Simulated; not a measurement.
Geometry optimisation, DFT PBEsol, scalar-relativistic, plane waves, PAW.

input.yaml

```yaml
crystal:
  lattice:
    - [-5.4473, 0.0, 0.0]
    - [0.0, -6.29, 0.0]
    - [0.0, 0.0, 4.74]
  atoms:
    - { symbol: Mg, position: [0.5, 0.25, 0.0] }
    - { symbol: H, position: [0.1431, 0.25, 0.5805] }
    - { symbol: H, position: [0.8569, 0.25, 0.4195] }
    - { symbol: O, position: [0.1667, 0.25, 0.7806] }
    - { symbol: O, position: [0.8333, 0.25, 0.2194] }
    - { symbol: Mg, position: [0.0, 0.0, 0.0] }
    - { symbol: H, position: [0.6431, 0.0, 0.5805] }
    - { symbol: H, position: [0.3569, 0.0, 0.4195] }
    - { symbol: O, position: [0.6667, 0.0, 0.7806] }
    - { symbol: O, position: [0.3333, 0.0, 0.2194] }
    - { symbol: Mg, position: [0.5, 0.75, 0.0] }
    - { symbol: H, position: [0.1431, 0.75, 0.5805] }
    - { symbol: H, position: [0.8569, 0.75, 0.4195] }
    - { symbol: O, position: [0.1667, 0.75, 0.7806] }
    - { symbol: O, position: [0.8333, 0.75, 0.2194] }
    - { symbol: Mg, position: [0.0, 0.5, 0.0] }
    - { symbol: H, position: [0.6431, 0.5, 0.5805] }
    - { symbol: H, position: [0.3569, 0.5, 0.4195] }
    - { symbol: O, position: [0.6667, 0.5, 0.7806] }
    - { symbol: O, position: [0.3333, 0.5, 0.2194] }
    - { symbol: H, position: [0.1250412, 0.7701569, 0.1586137] }
total_charge: 1
basis:
  ecutwfc: 420.0
kpoints:
  mp_grid: { grid: [2, 2, 2] }
hamiltonian:
  xc: pbesol
scf:
  occupations: { method: gaussian, width: 0.02 }
  lower_state_search: "off"
relax:
  f_tol: 0.03
  max_steps: 60
  adjacent_minimum: "off"
```

Run as:

```bash
$ dft run input.yaml --threads 1 --pin off --max-ram 3072MiB --backend cpu --events-out ev --progress --plain --runs-dir out
```

Task: Where does it end, and by what steps?

Result: The forces met the threshold. Limits of this set-up: coarse k mesh, charged cell in a uniform background, uncorrected. After 24 steps the energy has fallen by 3.028 eV; H21 moved furthest, 1.78 Å. Parted: Mg6–H21. Joined: O15–H21.

```json
{"step": "0", "energy less start (eV)": "0.0000", "largest force component (eV/Å)": "2.814", "accepted": "yes"}
{"step": "1", "energy less start (eV)": "-1.4041", "largest force component (eV/Å)": "2.595", "accepted": "yes"}
{"step": "2", "energy less start (eV)": "-2.1509", "largest force component (eV/Å)": "1.603", "accepted": "yes"}
{"step": "3", "energy less start (eV)": "-2.5631", "largest force component (eV/Å)": "1.145", "accepted": "yes"}
{"step": "4", "energy less start (eV)": "-2.2604", "largest force component (eV/Å)": "7.784", "accepted": "no"}
{"step": "5", "energy less start (eV)": "-2.7623", "largest force component (eV/Å)": "0.722", "accepted": "yes"}
{"step": "6", "energy less start (eV)": "-2.8145", "largest force component (eV/Å)": "0.223", "accepted": "yes"}
{"step": "7", "energy less start (eV)": "-2.8535", "largest force component (eV/Å)": "0.123", "accepted": "yes"}
{"step": "8", "energy less start (eV)": "-2.8477", "largest force component (eV/Å)": "0.654", "accepted": "no"}
{"step": "9", "energy less start (eV)": "-2.8751", "largest force component (eV/Å)": "0.115", "accepted": "yes"}
{"step": "10", "energy less start (eV)": "-2.8902", "largest force component (eV/Å)": "0.244", "accepted": "yes"}
{"step": "11", "energy less start (eV)": "-2.8917", "largest force component (eV/Å)": "0.629", "accepted": "yes"}
{"step": "12", "energy less start (eV)": "-2.9184", "largest force component (eV/Å)": "0.288", "accepted": "yes"}
{"step": "13", "energy less start (eV)": "-2.8777", "largest force component (eV/Å)": "0.383", "accepted": "no"}
{"step": "14", "energy less start (eV)": "-2.9497", "largest force component (eV/Å)": "0.092", "accepted": "yes"}
{"step": "15", "energy less start (eV)": "-2.9647", "largest force component (eV/Å)": "0.087", "accepted": "yes"}
{"step": "16", "energy less start (eV)": "-2.9819", "largest force component (eV/Å)": "0.244", "accepted": "yes"}
{"step": "17", "energy less start (eV)": "-3.0103", "largest force component (eV/Å)": "0.100", "accepted": "yes"}
{"step": "18", "energy less start (eV)": "-2.9739", "largest force component (eV/Å)": "1.273", "accepted": "no"}
{"step": "19", "energy less start (eV)": "-3.0204", "largest force component (eV/Å)": "0.070", "accepted": "yes"}
{"step": "20", "energy less start (eV)": "-3.0215", "largest force component (eV/Å)": "0.349", "accepted": "yes"}
{"step": "21", "energy less start (eV)": "-3.0057", "largest force component (eV/Å)": "0.273", "accepted": "no"}
{"step": "22", "energy less start (eV)": "-3.0263", "largest force component (eV/Å)": "0.129", "accepted": "yes"}
{"step": "23", "energy less start (eV)": "-3.0256", "largest force component (eV/Å)": "0.064", "accepted": "no"}
{"step": "24", "energy less start (eV)": "-3.0282", "largest force component (eV/Å)": "0.007", "accepted": "yes"}
```

```xyz
21
Lattice="-5.4473 0.0000 0.0000 0.0000 -6.2900 0.0000 0.0000 0.0000 4.7400" Properties=species:S:1:pos:R:3
Mg -2.794 -1.510 0.167
H -1.338 -1.892 2.635
H -4.989 -1.578 1.851
O -1.156 -1.721 3.579
O -4.691 -1.529 0.924
Mg -0.185 -0.184 -0.356
H -3.423 -0.088 2.770
H -1.606 0.165 1.914
O -3.713 -0.069 3.700
O -1.801 0.063 0.964
Mg -2.748 -4.716 -0.132
H -0.749 -4.508 2.695
H -4.203 -4.038 2.207
O -0.955 -4.776 3.609
O -4.458 -4.539 1.282
Mg -0.143 -3.173 -0.068
H -3.597 -2.536 2.966
H -2.127 -3.460 1.907
O -3.866 -3.345 3.443
O -1.922 -3.150 1.005
H 0.758 -5.436 1.610
```

Whether the end is a true minimum wasn't checked by a vibrational analysis.

Time of the run: 49 s on 1 CPU thread of a shared host.
